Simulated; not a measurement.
# CH3AlCl2: the cost of one run

Program: an electronic-structure code, Gaussian basis. Level of theory: PBE0-D4/def2-TZVP structures, single points in def2-TZVPP, no counterpoise correction. These are calculated values, not measurements.

Levels: SPW92, PBE-D4, BLYP-D4, r2SCAN-D4, B97M-V, PBE0-D4, B3LYP-D4, r2SCAN0-D4, BHLYP-D4, CAM-B3LYP-D4, wB97X-V, wB97M-V, B2PLYP, PBE-QIDH, RPA on PBE, Hartree-Fock, MP2, CCSD, CCSD(T).

Cores are frozen in the correlated methods. B3LYP uses VWN-RPA correlation. B2PLYP carries no dispersion term here.

56 further runs of the same task are left out: 56 set aside as unsound or not needed.

## (1) Starting geometry

The complex: 13 atoms, charge 0, spin multiplicity 1.

Atoms are counted from 1 here; the program's logs count them from 0.

Bond lengths: Al1–C2 1.940 Å, Al1–Cl3 2.120 Å, Al1–Cl4 2.121 Å, C2–H7 1.093 Å, C2–H8 1.093 Å, C2–H9 1.095 Å, C5–C6 1.336 Å, C5–H10 1.085 Å, C5–H11 1.083 Å, C6–H12 1.084 Å, C6–H13 1.086 Å. Angles: C2–Al1–Cl3 118.2°, C2–Al1–Cl4 119.3°, Cl3–Al1–Cl4 114.6°, Al1–C2–H7 111.9°, Al1–C2–H8 112.5°, Al1–C2–H9 108.9°, H7–C2–H8 108.7°, H7–C2–H9 107.2°, H8–C2–H9 107.3°, C6–C5–H10 121.4°, C6–C5–H11 121.7°, H10–C5–H11 117.0°, C5–C6–H12 121.5°, C5–C6–H13 121.3°, H12–C6–H13 117.1°.

As a file:

| atom | x (Å) | y (Å) | z (Å) |
| --- | --- | --- | --- |
| Al1 | -0.49513 | -0.93737 | 0.04119 |
| C2 | 0.79685 | -1.00074 | 1.48642 |
| Cl3 | -0.14008 | -2.13176 | -1.67412 |
| Cl4 | -2.54359 | -0.62655 | 0.49361 |
| C5 | -0.32228 | 1.08292 | -1.55111 |
| C6 | 0.06429 | 1.49850 | -0.34149 |
| H7 | 1.82333 | -0.91544 | 1.12054 |
| H8 | 0.62636 | -0.22218 | 2.23401 |
| H9 | 0.71319 | -1.96639 | 1.99573 |
| H10 | -1.37199 | 1.02707 | -1.82048 |
| H11 | 0.39582 | 0.80193 | -2.31202 |
| H12 | 1.11290 | 1.58330 | -0.07914 |
| H13 | -0.65956 | 1.80662 | 0.40676 |

Its parts: CH₃AlCl₂ holds atoms 1, 2, 3, 4, 7, 8, 9; C₂H₄ holds atoms 5, 6, 10, 11, 12, 13. Each part counts its atoms afresh in its own runs.

## (2) Relaxing CH₃AlCl₂ alone

Input file relax-a/in.yaml:

```yaml
crystal:
  periodic: [false, false, false]
  atoms:
    - {symbol: Al, position_ang: [-0.495130, -0.937374, 0.041187]}
    - {symbol: C, position_ang: [0.796854, -1.000743, 1.486421]}
    - {symbol: Cl, position_ang: [-0.140079, -2.131757, -1.674123]}
    - {symbol: Cl, position_ang: [-2.543592, -0.626552, 0.493606]}
    - {symbol: H, position_ang: [1.823329, -0.915441, 1.120542]}
    - {symbol: H, position_ang: [0.626361, -0.222185, 2.234014]}
    - {symbol: H, position_ang: [0.713190, -1.966395, 1.995727]}
basis:
  gaussian: {orbitals: def2-TZVP}
hamiltonian: {xc: pbe0, dispersion: d4}
relax: {f_tol: 0.005, max_steps: 200}
```

Run with:

```console
$ dft run in.yaml --threads 8 --pin off --events-out ev --progress --plain --max-ram 19148MiB
```

Q: Estimate wall time and peak memory on 8 threads of Intel Xeon at 2.50GHz, shared host.

About 23 s, with a peak of 0.72 GiB.
